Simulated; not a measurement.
# BeTl: a trial structure relaxed, part 3 of 3

Where does this trial cell of BeTl go when cell and atoms are let free?

DFT PBE, scalar-relativistic, plane waves, PAW. The steps go on from the part before.

### Step 5. Variant: xc r2scan

Input file input.yaml:

```yaml
crystal:
  lattice:
    - [3.2080909471, 0.0, 0.0]
    - [0.0, 5.6179430657, 0.0]
    - [0.0, 0.0, 4.2739028746]
  atoms:
    - { symbol: Be, position: [0.5, 0.5, 0.8361183601] }
    - { symbol: Be, position: [0.0, 0.0, 0.1638816399] }
    - { symbol: Tl, position: [0.0, 0.5, 0.330580392] }
    - { symbol: Tl, position: [0.5, 0.0, 0.669419608] }
basis:
  ecutwfc: 420
kpoints:
  mp_grid: { grid: [14, 8, 12] }
hamiltonian:
  xc: r2scan
scf:
  occupations: { method: gaussian, width: 0.1 }
output:
  forces: true
  eigenvalues: true
  stress: true
```

Launch:

```
$ dft run input.yaml --threads 1 --pin off --max-ram 2560MiB --backend cpu --events-out ev --progress --plain --runs-dir out
```

The program printed, shortened:

```text
Warning: basis.ecutwfc = 420 eV is below the records' recommended 500 eV, and the density's cutoff is lower with it unless basis.ecutrho_ratio is high enough to keep the records' density cutoff: compare with a run at a higher cutoff
Warning: RAYON_NUM_THREADS=1 ignored (pool sized by the plan → 1); use --threads N
[...]
Pseudopotentials: kind: paw
Pseudopotential: Be, paw, valence charge 2, recommended cutoff 500 eV (meta_gga), Be.paw
Pseudopotential: Tl, paw, valence charge 13, recommended cutoff 500 eV (meta_gga), Tl.paw
Functional definition: r2SCAN
[...]
  atom   2  Be     0.00000000     0.00000000     0.01600803
  atom   3  Tl    -0.00000000     0.00000000     0.04131596
  atom   4  Tl     0.00000000     0.00000000    -0.04131596
[...]
--- Stress (GPa, compression-positive) ---
       -1.598277       0.000000       0.000000
        0.000000      -0.377757      -0.000000
        0.000000      -0.000000      -1.040644
  P = ⅓ Tr σ = -1.0056 GPa (-10.056 kbar)
--- Band table (eV; the first three rows and the last of 280) ---
  k-point 0: bands = ["-3.3421", "-3.1466", "-3.0160", "-2.8175", "-2.7759", "-2.6385", "-2.6025", "-2.5642", "-2.5492", "-2.3847", "-1.5038", "2.9073", "5.2637", "7.4823", "8.6073", "11.7663", "12.8093", "12.9632", "13.6621"]
[...]
```

Run time: 92 s. Hardware: 1 thread of Intel Xeon at 2.50GHz (Skylake/Cascade Lake), shared host; peak memory 0.7 GiB.

| run | ending | energy change | pressure (GPa) | gap (eV) | force (eV/Å) | cycles | time |
| --- | --- | --- | --- | --- | --- | --- | --- |
| step 4 | converged | - | 0.0 | 0.00 | 0.00 | - | 6.1 min |
| variant | converged | not comparable | -1.0 | 0.00 | 0.04 | 7 | 92 s |

Total energies don't compare across a change of functional; the pressure goes from 0.0 to -1.0 GPa and the largest force goes from 0.00 to 0.04 eV/Å. The cutoff is under what these potentials recommend, as the log warns, so basis error is mixed in.

### Step 6. What came out

What follows sums up all 3 parts. Changes of volume or cell count from the first structure of part 1.

```
                              quantity                                                                      value
symmetry at the end (tolerance 0.05 Å)                                                  space group Pmmn (No. 59)
                     conventional cell  a = 3.208 Å, b = 5.618 Å, c = 4.274 Å, α = 90.00°, β = 90.00°, γ = 90.00°
                                volume                                                              19.26 Å³/atom
              energy over the elements                                                              +0.79 eV/atom
                       gap on the mesh                                                               none (metal)
```

What this shows: The space group Pmmn (No. 59) is kept, and the volume per atom grows by 6.6 % from the first guess. The formation energy is positive, so the separate elements lie lower. No finished test with a distortion of lower symmetry is shown, so the end may be a saddle point. Spin-orbit coupling is left out for Tl.
